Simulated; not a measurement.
# GePbSe2: short molecular dynamics of a 16-atom cell

How do the atoms of GePbSe2 (ordering on rocksalt) move when started on their sites? Runs: r2SCAN, 40 steps of 2 fs under a Langevin thermostat and barostat at 1700 K; PBE, 20 steps of 3 fs under a Nosé-Hoover thermostat at 800 K. The cell is a 2×2×1 supercell of the structure relaxed with r2SCAN.

Program: an electronic-structure code. Level of theory: DFT, plane waves, PAW, no spin polarisation. These are calculated values, not measurements.

## 1. The system as given

The cell holds 16 atoms (Ge4Pb4Se8): a = 8.390 Å, b = 8.390 Å, c = 5.945 Å, α = 90.00°, β = 90.00°, γ = 90.00°.

Coordinates:

```xyz
16
Lattice="8.3900 0.0000 0.0000 0.0000 8.3900 0.0000 0.0000 0.0000 5.9454" Properties=species:S:1:pos:R:3 pbc="T T T"
Ge    0.0000    0.0000    0.0000
Se    0.0000    0.0000    2.9727
Pb    2.0975    2.0975    2.9727
Se    2.0975    2.0975    0.0000
Ge    0.0000    4.1950    0.0000
Se    0.0000    4.1950    2.9727
Pb    2.0975    6.2925    2.9727
Se    2.0975    6.2925    0.0000
Ge    4.1950    0.0000    0.0000
Se    4.1950    0.0000    2.9727
Pb    6.2925    2.0975    2.9727
Se    6.2925    2.0975    0.0000
Ge    4.1950    4.1950    0.0000
Se    4.1950    4.1950    2.9727
Pb    6.2925    6.2925    2.9727
Se    6.2925    6.2925    0.0000
```

## 2. Run 1: r2SCAN

File input.yaml:

```yaml
crystal:
  lattice:
    - [8.389961324, 0.0, 0.0]
    - [0.0, 8.389961324, 0.0]
    - [0.0, 0.0, 5.9453812548]
  atoms:
    - { symbol: Ge, position: [0.0, 0.0, 0.0] }
    - { symbol: Se, position: [0.0, 0.0, 0.5] }
    - { symbol: Pb, position: [0.25, 0.25, 0.5] }
    - { symbol: Se, position: [0.25, 0.25, 0.0] }
    - { symbol: Ge, position: [0.0, 0.5, 0.0] }
    - { symbol: Se, position: [0.0, 0.5, 0.5] }
    - { symbol: Pb, position: [0.25, 0.75, 0.5] }
    - { symbol: Se, position: [0.25, 0.75, 0.0] }
    - { symbol: Ge, position: [0.5, 0.0, 0.0] }
    - { symbol: Se, position: [0.5, 0.0, 0.5] }
    - { symbol: Pb, position: [0.75, 0.25, 0.5] }
    - { symbol: Se, position: [0.75, 0.25, 0.0] }
    - { symbol: Ge, position: [0.5, 0.5, 0.0] }
    - { symbol: Se, position: [0.5, 0.5, 0.5] }
    - { symbol: Pb, position: [0.75, 0.75, 0.5] }
    - { symbol: Se, position: [0.75, 0.75, 0.0] }
kpoints:
  mp_grid: { grid: [2, 2, 2] }
hamiltonian:
  xc: r2scan
scf:
  occupations: { method: fermi_dirac, width: 0.146 }
md:
  ensemble: npt_langevin
  temperature: 1700
  timestep: 2.0
  n_steps: 40
  initial_velocities: maxwell_boltzmann
  seed: 984
```

Run with:

```sh
$ dft run input.yaml --threads 4 --pin off --max-ram 3686MiB --backend cpu --events-out ev --progress --plain --runs-dir out
```

Output:

```text
Warning: md: disabling space-group detection — thermal motion breaks the input geometry's symmetry, so no spatial operation reduces the k-mesh or symmetrises the density; time reversal is kept, so that k and −k are solved as one point where they differ and the mesh holds both, and exact exchange and, on two spinor components, a DFT+U term hold to it where the run has them: on two components no moment then forms, and a state that bears one, which a typed moment (crystal.atoms[].spin; refused beside efield: under a hybrid functional) reaches, can lie lower, under hf by electronvolts; crystal.symmetry.detect: false (a key that needs symmetry detection or time reversal refuses this as the deck is read) with time_reversal: false beside it drops time reversal too
Warning: RAYON_NUM_THREADS=4 ignored (pool sized by the plan → 4); use --threads N
band count auto-derived: 147 (N_el = 240.0; filled up to band 120; 144 by the electrons, moments and atoms)
Engine: dft, aarch64-unknown-linux-gnu
Pseudopotentials: kind: paw
Pseudopotential: Ge, paw, valence charge 14, recommended cutoff 500 eV (meta_gga), Ge.paw
Pseudopotential: Se, paw, valence charge 16, recommended cutoff 500 eV (meta_gga), Se.paw
Pseudopotential: Pb, paw, valence charge 14, recommended cutoff 500 eV (meta_gga), Pb.paw
Functional definition: r2SCAN
  parameter k0 = 0.174
  parameter k1 = 0.065
  parameter a1 = 4.9479
  exchange = r2scan_x(k0 = k0, k1 = k1, a1 = a1)
  correlation = r2scan_c
Crystal: 16 atoms, lattice volume = 418.504 Å³
Basis set: ecut = 500 eV (smoothed over ±3.0 %; plane waves to 520.2 eV, density to 2080.8 eV), 11255 PW (Γ), exchange–correlation on 256×256×180 points (64 copies of the dense FFT grid, shifted against one another)
Bands: 147, of which v1, the nominal top of the filled ones, is band 120 counted from 1 (119 counted from 0)
Symmetry: 1 space group operations
k-points: 8
Non-local potential: Ge, projectors of the file, l = 0: 2, l = 1: 2, l = 2: 3, l = 3: 1
Non-local potential: Se, projectors of the file, l = 0: 2, l = 1: 2, l = 2: 3, l = 3: 1
Non-local potential: Pb, projectors of the file, l = 0: 2, l = 1: 2, l = 2: 2, l = 3: 2
PAW form: soft (Blöchl's): semilocal exchange-correlation on the pseudo side does not see the compensation charge
PAW frozen core: Ge, regenerated for the run's functional (the file was generated under x = pbe(κ = 0.804, μ = 0.2195149727645171), c = pbe(β = 0.06672455060314922))
PAW frozen core: Se, regenerated for the run's functional (the file was generated under x = pbe(κ = 0.804, μ = 0.2195149727645171), c = pbe(β = 0.06672455060314922))
PAW frozen core: Pb, regenerated for the run's functional (the file was generated under x = pbe(κ = 0.804, μ = 0.2195149727645171), c = pbe(β = 0.06672455060314922))
PAW one-centre angular grid: Ge, 590 points (default); XC on 160 Gauss nodes
PAW one-centre angular grid: Se, 590 points (default); XC on 160 Gauss nodes
PAW one-centre angular grid: Pb, 590 points (default); XC on 160 Gauss nodes
Initial density: superposition of atomic densities (neutral atoms: chi_scale 0, normalization atom), corrected by the library's trained network
Initial wavefunctions: pseudopotential atomic-orbital guess
Functional: x = r2scan, c = r2scan; τ floored in thin density (d = 2e-4 eV/Å³)
SCF iter   1: F=—  HF=-108723.646964 eV  |F-HF|=—  |Δ(HF+E_count)|=         —  Δρ=7.18e-3  dr2=2.69e-1  dr2_τ=2.62e-2  ethr=1.77e-3  ⟨swp⟩=7.8  Hψ=4630  notcnv=0
preconditioner: auto → LDOS  [insulator: Δε(μ)=0.502 eV  Ē_g=13.532 eV  σ=0.146 eV  W_gap=0.56  n_scr=112 (ndim 8)  ℏωp=19.9 eV  f_vac=0.018  D(μ)=2.64/eV (n_scr^D=10)  ε∞_Penn≈3.2  β→1.0]
SCF iter   2: F=—  HF=-108723.708007 eV  |F-HF|=—  |Δ(HF+E_count)|=   6.10e-2  Δρ=4.24e-3  dr2=7.87e-2  dr2_τ=5.22e-3  ethr=1.12e-4  ⟨swp⟩=2.0  Hψ=2503  notcnv=0  defer=33
SCF iter   3: F=—  HF=-108723.653402 eV  |F-HF|=—  |Δ(HF+E_count)|=   5.46e-2  Δρ=6.54e-4  dr2=1.81e-3  dr2_τ=4.23e-5  ethr=3.28e-5  ⟨swp⟩=2.0  Hψ=2143  notcnv=0  defer=33
SCF iter   4: F=—  HF=-108723.652625 eV  |F-HF|=—  |Δ(HF+E_count)|=   7.77e-4  Δρ=1.83e-4  dr2=1.45e-4  dr2_τ=2.17e-6  ethr=7.54e-7  ⟨swp⟩=2.0  Hψ=2107  notcnv=0  defer=33
SCF iter   5: F=—  HF=-108723.652603 eV  |F-HF|=—  |Δ(HF+E_count)|=   2.14e-5  Δρ=4.22e-5  dr2=6.08e-6  dr2_τ=2.96e-7  ethr=6.06e-8  ⟨swp⟩=2.0  Hψ=1794  notcnv=0  defer=33
SCF iter   6: F=—  HF=-108723.652748 eV  |F-HF|=—  |Δ(HF+E_count)|=   1.45e-4  Δρ=1.68e-5  dr2=7.99e-7  dr2_τ=3.66e-8  ethr=2.53e-9  ⟨swp⟩=2.0  Hψ=2142  notcnv=0  defer=33
SCF iter   7: F=—  HF=-108723.652748 eV  |F-HF|=—  |Δ(HF+E_count)|=   6.18e-7  Δρ=3.97e-6  dr2=6.58e-8  dr2_τ=4.26e-9  ethr=3.33e-10  ⟨swp⟩=2.0  Hψ=2126  notcnv=0  defer=33
SCF iter   8: F=-108723.652749 eV  HF=-108723.652749 eV  |F-HF|=4.07e-10  |Δ(HF+E_count)|=   6.25e-8  Δρ=7.44e-7  dr2=3.03e-9  dr2_τ=1.10e-10  ethr=6.67e-12  ⟨swp⟩=5.0  Hψ=3664  notcnv=0
SCF 1 converged in 8 iterations: F = -108723.652749 eV  dr2 = 3.03e-9
md step     0: t =     0.00 fs  T =  1593.8 K  F+E_penalty+E_count = -108723.65274856 eV  E_kin = 3.296130 eV  conserved = -108721.24096095 eV  P_inst = 1.3923 GPa  V = 418.5040 Å³  selection 1  (8 SCF iters)
[... from here on, the SCF cycles and remarks between the steps are left out, and one step in 2 is shown ...]
md step     1: t =     2.00 fs  T =  1619.1 K  F+E_penalty+E_count = -108723.65229966 eV  E_kin = 3.348522 eV  conserved = -108721.24095509 eV  P_inst = 1.4021 GPa  V = 418.5834 Å³  selection 1  (7 SCF iters)
md step     3: t =     6.00 fs  T =  1615.9 K  F+E_penalty+E_count = -108723.64884334 eV  E_kin = 3.341953 eV  conserved = -108721.24091451 eV  P_inst = 1.4046 GPa  V = 418.9809 Å³  selection 1  (7 SCF iters)
md step     5: t =    10.00 fs  T =  1665.4 K  F+E_penalty+E_count = -108723.64242085 eV  E_kin = 3.444353 eV  conserved = -108721.24094763 eV  P_inst = 1.4543 GPa  V = 419.6398 Å³  selection 1  (6 SCF iters)
md step     7: t =    14.00 fs  T =  1704.1 K  F+E_penalty+E_count = -108723.64011229 eV  E_kin = 3.524276 eV  conserved = -108721.24074843 eV  P_inst = 1.5337 GPa  V = 420.3566 Å³  selection 1  (6 SCF iters)
md step     9: t =    18.00 fs  T =  1825.3 K  F+E_penalty+E_count = -108723.64934745 eV  E_kin = 3.775087 eV  conserved = -108721.24094361 eV  P_inst = 1.6774 GPa  V = 421.3333 Å³  selection 1  (6 SCF iters)
md step    11: t =    22.00 fs  T =  1697.0 K  F+E_penalty+E_count = -108723.66141969 eV  E_kin = 3.509758 eV  conserved = -108721.24086386 eV  P_inst = 1.6565 GPa  V = 422.9356 Å³  selection 1  (6 SCF iters)
md step    13: t =    26.00 fs  T =  1588.4 K  F+E_penalty+E_count = -108723.67546524 eV  E_kin = 3.285088 eV  conserved = -108721.24128748 eV  P_inst = 1.6926 GPa  V = 424.3718 Å³  selection 1  (7 SCF iters)
md step    15: t =    30.00 fs  T =  1757.7 K  F+E_penalty+E_count = -108723.66848958 eV  E_kin = 3.635266 eV  conserved = -108721.24148204 eV  P_inst = 1.9304 GPa  V = 425.7453 Å³  selection 1  (6 SCF iters)
md step    17: t =    34.00 fs  T =  1754.3 K  F+E_penalty+E_count = -108723.62837221 eV  E_kin = 3.628201 eV  conserved = -108721.24168310 eV  P_inst = 2.1474 GPa  V = 427.1471 Å³  selection 1  (6 SCF iters)
md step    19: t =    38.00 fs  T =  1552.1 K  F+E_penalty+E_count = -108723.54479944 eV  E_kin = 3.210057 eV  conserved = -108721.24168996 eV  P_inst = 2.3143 GPa  V = 428.7161 Å³  selection 1  (6 SCF iters)
md step    21: t =    42.00 fs  T =  1516.7 K  F+E_penalty+E_count = -108723.44472279 eV  E_kin = 3.136737 eV  conserved = -108721.24131958 eV  P_inst = 2.6018 GPa  V = 430.0507 Å³  selection 1  (6 SCF iters)
md step    23: t =    46.00 fs  T =  1342.5 K  F+E_penalty+E_count = -108723.32537349 eV  E_kin = 2.776513 eV  conserved = -108721.24098794 eV  P_inst = 2.8540 GPa  V = 431.3552 Å³  selection 1  (6 SCF iters)
md step    25: t =    50.00 fs  T =  1262.5 K  F+E_penalty+E_count = -108723.22150317 eV  E_kin = 2.611048 eV  conserved = -108721.24059121 eV  P_inst = 3.0505 GPa  V = 432.9731 Å³  selection 1  (6 SCF iters)
md step    27: t =    54.00 fs  T =  1203.9 K  F+E_penalty+E_count = -108723.15724689 eV  E_kin = 2.489807 eV  conserved = -108721.24046875 eV  P_inst = 3.1582 GPa  V = 434.8415 Å³  selection 1  (6 SCF iters)
md step    29: t =    58.00 fs  T =  1086.8 K  F+E_penalty+E_count = -108723.13656199 eV  E_kin = 2.247621 eV  conserved = -108721.24068761 eV  P_inst = 3.1566 GPa  V = 436.9200 Å³  selection 1  (6 SCF iters)
[... 11 lines left out ...]
Step cancelled. What follows is not a result of the run: it is the report of the last solve that finished, which converged after 6 SCF iterations.
Free energy (F): -108723.136562 eV
Harris-Foulkes:  -108723.136562 eV  (|F-HF|=1.89e-9)
Internal energy: -108723.057577 eV  (E = F + TS)
E sigma→0 (E₀):  -108723.097069 eV
Entropy (-TS):   -0.078985 eV (-4.937 meV/atom)
Fermi energy:    8.376234 eV
--- Per-component energies (eV) ---
  E_band       = -4123.532479
  E_kinetic    = 2537.518458
  E_local      = -34729.450399  (includes V_loc(G=0)·N_el)
  E_nonlocal   = -1701.023348
  E_hartree    = 16164.907766
  E_xc         = -1897.162374
  E_vxc        = -1698.806063  (∫ρ·V_xc dr)
  E_paw        = -65238.726948  (= ΣΔE_a)
  E_vpaw       = -961.017866  (= ΣTr[D̂ρ^β])
  E_aug_tail   = -0.001448  (compensation charges beyond the density's cutoff)
  E_vtau       = 99.432753  (kinetic-family band-sum trace: ∫τ·v_τ [+ j·A + Jᵃ·Aᵃ] dr)
  E_ewald      = -23844.520068
  E_core_change = -14.599215  (= ΣΔE_core)
  E_smearing   = -0.078985  (= −TS)
  E_closure    = -0.000000  (closes the sum)
  Σ components = -108723.136562   (vs F -108723.136562, Δ=0.00e0)
--- Forces (eV/Å), atoms counted from 1 ---
  atom   1  Ge     0.54064013    -0.10508059    -0.40219042
  atom   2  Se     0.91220822    -0.76432292     0.10790946
  atom   3  Pb    -1.21255082     0.49561419    -0.19685522
  atom   4  Se    -0.34287364    -0.38244296     0.39800435
  atom   5  Ge     0.17354614     0.26099536     0.69458199
  atom   6  Se     0.09742231    -0.03242922    -0.21471786
  atom   7  Pb    -0.29183117    -0.31792411     0.29594863
  atom   8  Se    -0.77606407    -0.10042666    -0.39447286
  atom   9  Ge     0.11674749     0.13597353    -3.04199965
  atom  10  Se    -0.45341578    -1.34897213     2.42228727
  atom  11  Pb     0.57045358     1.51462770     0.34463175
  atom  12  Se    -0.32497540    -0.72218745     0.01516458
  atom  13  Ge     0.20714700     0.26477678     0.01440389
  atom  14  Se    -0.00328086     0.49782858    -0.07049377
  atom  15  Pb     0.38897412    -0.15984246     0.12334955
  atom  16  Se     0.39789030     0.76377517    -0.09560687
  max |Σ_I F_I| component: 5.52e-5 eV/Å
--- Stress (GPa, compression-positive) ---
        0.323094       0.362418       0.012029
        0.362418       0.875874      -0.007130
        0.012030      -0.007129       6.622327
  P = ⅓ Tr σ = 2.6071 GPa (26.071 kbar)
--- Band table (eV; the first three rows and the last of 8) ---
[... 4 lines left out ...]
End of that report.
Error: SIGTERM received: cancelled by the caller after 7 completed SCF iterations
```

It took 7.6 min on 4 threads of Arm Neoverse V2, shared host.

## 3. What the atoms did

The run was stopped at its time limit after 29 steps, short of the number asked for. What follows covers the steps that were done.

The trajectory, every 2 steps (energies from step 0); msd is the mean square displacement from the start, the centre of mass held:

```csv
time (fs),T (K),potential energy change (meV/atom),conserved energy change (meV/atom),volume (Å³/atom),pressure (GPa),msd Ge (Å²),msd Se (Å²),msd Pb (Å²)
0.0,1594,0.0,0.00,26.16,1.4,0.000,0.000,0.000
4.0,1633,0.1,0.00,26.17,1.4,0.001,0.001,0.000
8.0,1667,0.4,0.00,26.21,1.4,0.003,0.004,0.001
12.0,1660,0.8,0.00,26.25,1.5,0.007,0.008,0.003
16.0,1732,0.5,0.01,26.30,1.6,0.012,0.014,0.005
20.0,1828,-0.1,0.00,26.38,1.7,0.020,0.021,0.008
24.0,1555,-1.0,-0.01,26.48,1.6,0.028,0.030,0.011
28.0,1568,-1.4,-0.03,26.56,1.8,0.037,0.040,0.014
32.0,1734,-0.1,-0.05,26.65,2.0,0.050,0.053,0.018
36.0,1719,3.8,-0.06,26.75,2.3,0.064,0.067,0.021
40.0,1457,9.9,-0.03,26.84,2.4,0.080,0.081,0.025
44.0,1574,16.6,-0.04,26.91,2.8,0.097,0.095,0.029
48.0,1247,24.0,0.01,27.01,2.9,0.114,0.108,0.033
52.0,1220,29.4,0.03,27.12,3.1,0.130,0.121,0.037
56.0,1096,31.9,0.03,27.24,3.1,0.143,0.133,0.042
58.0,1087,32.3,0.02,27.31,3.2,0.150,0.139,0.044
```

time (fs), T (K) and a bar:
```
      0.0       1594 #####################
      2.0       1619 ######################
      6.0       1616 #####################
      8.0       1667 #######################
     10.0       1665 #######################
     12.0       1660 #######################
     16.0       1732 ##########################
     18.0       1825 ##############################
     20.0       1828 ##############################
     22.0       1697 #########################
     26.0       1588 ####################
     28.0       1568 ###################
     30.0       1758 ###########################
     32.0       1734 ##########################
     36.0       1719 ##########################
     38.0       1552 ###################
     40.0       1457 ###############
     42.0       1517 #################
     46.0       1343 ##########
     48.0       1247 ######
     50.0       1262 #######
     52.0       1220 #####
     56.0       1096 
     58.0       1087
```

Pair distribution over the second half of the run:

```csv
r (Å),g Ge–Se,g Se–Pb
0.68,0.00,0.00
0.84,0.00,0.00
1.00,0.00,0.00
1.16,0.00,0.00
1.32,0.00,0.00
1.48,0.00,0.00
1.64,0.00,0.00
1.80,0.00,0.00
1.96,0.00,0.00
2.12,0.32,0.00
2.28,0.78,0.00
2.44,0.72,0.00
2.60,1.33,0.00
2.76,3.59,4.25
2.92,3.06,1.70
```

## 4. Frames from the trajectory

Positions (Å) and forces (eV/Å):

```xyz
16
Lattice="8.398 0.000 0.000 0.000 8.398 0.000 0.000 0.000 5.951" Properties=species:S:1:pos:R:3:forces:R:3 pbc="T T T" time_fs=10.0 T=1665 dE=0.0103
Ge   -0.022   -0.011    0.042    0.090   -0.074    0.364
Se   -0.027    0.059    2.934    0.164   -0.320   -0.334
Pb    2.122    2.123    3.027   -0.229   -0.030   -0.059
Se    2.114    2.129   -0.009   -0.081   -0.130    0.072
Ge    0.065    4.171   -0.007    0.051    0.098    0.163
Se    0.009    4.200    2.947   -0.030    0.177   -0.101
Pb    2.124    6.295    2.933   -0.135    0.010    0.075
Se    2.094    6.287    0.009   -0.146    0.068   -0.114
Ge    4.250    0.043    0.067    0.053   -0.031    0.520
Se    4.201    0.073    2.888   -0.049   -0.343   -0.466
Pb    6.274    2.091    2.972    0.242    0.088    0.057
Se    6.319    2.159    0.021   -0.117   -0.149   -0.135
Ge    4.194    4.156   -0.006    0.124    0.069    0.015
Se    4.217    4.155    2.988   -0.108    0.355   -0.038
Pb    6.273    6.289    2.970    0.183    0.055    0.057
Se    6.259    6.177    0.013   -0.012    0.157   -0.076
16
Lattice="8.414 0.000 0.000 0.000 8.414 0.000 0.000 0.000 5.962" Properties=species:S:1:pos:R:3:forces:R:3 pbc="T T T" time_fs=20.0 T=1828 dE=-0.0011
Ge   -0.044   -0.014    0.097    0.165   -0.074    0.708
Se   -0.054    0.105    2.899    0.294   -0.559   -0.689
Pb    2.165    2.149    3.074   -0.570    0.025   -0.127
Se    2.134    2.163   -0.022   -0.226   -0.223    0.163
Ge    0.139    4.190   -0.017    0.128    0.199    0.352
Se    0.012    4.222    2.909   -0.067    0.234   -0.188
Pb    2.158    6.314    2.892   -0.278   -0.099    0.133
Se    2.106    6.298    0.012   -0.362    0.006   -0.193
Ge    4.322    0.103    0.134    0.120   -0.004    0.649
Se    4.186    0.122    2.785    0.029   -0.591   -0.634
Pb    6.270    2.072    2.987    0.459    0.294    0.106
Se    6.343    2.230    0.042   -0.226   -0.303   -0.234
Ge    4.190    4.135   -0.032    0.259    0.159   -0.013
Se    4.226    4.126    3.011   -0.098    0.651   -0.027
Pb    6.261    6.295    2.970    0.366    0.023    0.081
Se    6.214    6.092    0.016    0.006    0.262   -0.087
16
Lattice="8.433 0.000 0.000 0.000 8.433 0.000 0.000 0.000 5.976" Properties=species:S:1:pos:R:3:forces:R:3 pbc="T T T" time_fs=28.0 T=1568 dE=-0.0228
Ge   -0.049   -0.019    0.140    0.236   -0.037    0.870
Se   -0.083    0.134    2.849    0.449   -0.732   -0.863
Pb    2.200    2.159    3.111   -0.817    0.152   -0.158
Se    2.143    2.171   -0.028   -0.310   -0.288    0.215
Ge    0.172    4.211   -0.012    0.125    0.245    0.568
Se    0.013    4.259    2.865   -0.055    0.182   -0.275
Pb    2.180    6.343    2.866   -0.355   -0.238    0.164
Se    2.123    6.308    0.014   -0.484   -0.043   -0.229
Ge    4.384    0.142    0.198    0.095    0.035    0.217
Se    4.185    0.151    2.700    0.073   -0.713   -0.326
Pb    6.279    2.053    3.003    0.524    0.555    0.146
Se    6.358    2.290    0.057   -0.276   -0.367   -0.259
Ge    4.186    4.125   -0.047    0.360    0.218   -0.021
Se    4.230    4.114    3.034   -0.061    0.805   -0.036
Pb    6.256    6.315    2.980    0.455   -0.068    0.090
Se    6.200    6.032    0.025    0.043    0.292   -0.101
16
Lattice="8.458 0.000 0.000 0.000 8.458 0.000 0.000 0.000 5.993" Properties=species:S:1:pos:R:3:forces:R:3 pbc="T T T" time_fs=38.0 T=1552 dE=0.1080
Ge   -0.062   -0.036    0.193    0.386    0.004    0.762
Se   -0.132    0.150    2.790    0.689   -0.902   -0.848
Pb    2.234    2.176    3.150   -1.061    0.253   -0.146
Se    2.136    2.186   -0.039   -0.380   -0.357    0.283
Ge    0.214    4.253    0.017    0.124    0.268    0.718
Se    0.019    4.320    2.831   -0.043    0.096   -0.347
Pb    2.190    6.374    2.840   -0.349   -0.336    0.207
Se    2.153    6.343    0.032   -0.646   -0.082   -0.277
Ge    4.474    0.213    0.285    0.076    0.099   -1.214
Se    4.195    0.208    2.598   -0.043   -0.941    0.871
Pb    6.294    2.023    3.014    0.524    0.958    0.218
Se    6.361    2.373    0.067   -0.340   -0.434   -0.200
Ge    4.205    4.129   -0.068    0.440    0.226    0.001
Se    4.225    4.108    3.044    0.039    0.915   -0.032
Pb    6.250    6.336    2.989    0.462   -0.156    0.102
Se    6.200    5.941    0.030    0.121    0.390   -0.099
16
Lattice="8.480 0.000 0.000 0.000 8.480 0.000 0.000 0.000 6.009" Properties=species:S:1:pos:R:3:forces:R:3 pbc="T T T" time_fs=48.0 T=1247 dE=0.3834
Ge   -0.082   -0.044    0.254    0.476   -0.050    0.293
Se   -0.170    0.143    2.728    0.874   -0.903   -0.507
Pb    2.261    2.187    3.193   -1.174    0.410   -0.144
Se    2.154    2.216   -0.049   -0.401   -0.361    0.346
Ge    0.252    4.318    0.044    0.143    0.274    0.788
Se    0.016    4.378    2.773    0.008    0.013   -0.337
Pb    2.213    6.399    2.822   -0.319   -0.369    0.269
Se    2.178    6.386    0.060   -0.759   -0.091   -0.354
Ge    4.567    0.285    0.341    0.187    0.123   -2.897
Se    4.198    0.270    2.524   -0.260   -1.143    2.361
Pb    6.315    2.002    3.006    0.486    1.261    0.302
Se    6.351    2.453    0.075   -0.353   -0.522   -0.115
Ge    4.233    4.134   -0.092    0.392    0.221    0.003
Se    4.237    4.144    3.074    0.015    0.750   -0.033
Pb    6.251    6.346    2.999    0.426   -0.180    0.117
Se    6.207    5.889    0.023    0.258    0.568   -0.091
16
Lattice="8.511 0.000 0.000 0.000 8.511 0.000 0.000 0.000 6.031" Properties=species:S:1:pos:R:3:forces:R:3 pbc="T T T" time_fs=58.0 T=1087 dE=0.5162
Ge   -0.114   -0.061    0.298    0.541   -0.105   -0.402
Se   -0.185    0.117    2.666    0.912   -0.764    0.108
Pb    2.295    2.205    3.234   -1.213    0.496   -0.197
Se    2.182    2.216   -0.068   -0.343   -0.382    0.398
Ge    0.276    4.384    0.079    0.174    0.261    0.695
Se    0.006    4.428    2.703    0.097   -0.032   -0.215
Pb    2.237    6.425    2.817   -0.292   -0.318    0.296
Se    2.218    6.417    0.084   -0.776   -0.100   -0.394
Ge    4.659    0.335    0.340    0.117    0.136   -3.042
Se    4.230    0.328    2.510   -0.453   -1.349    2.422
Pb    6.346    1.981    2.997    0.570    1.515    0.345
Se    6.360    2.515    0.040   -0.325   -0.722    0.015
Ge    4.274    4.132   -0.131    0.207    0.265    0.014
Se    4.258    4.203    3.116   -0.003    0.498   -0.070
Pb    6.261    6.360    3.020    0.389   -0.160    0.123
Se    6.218    5.850    0.016    0.398    0.764   -0.096
```

(Continued in part 2 of 2.)
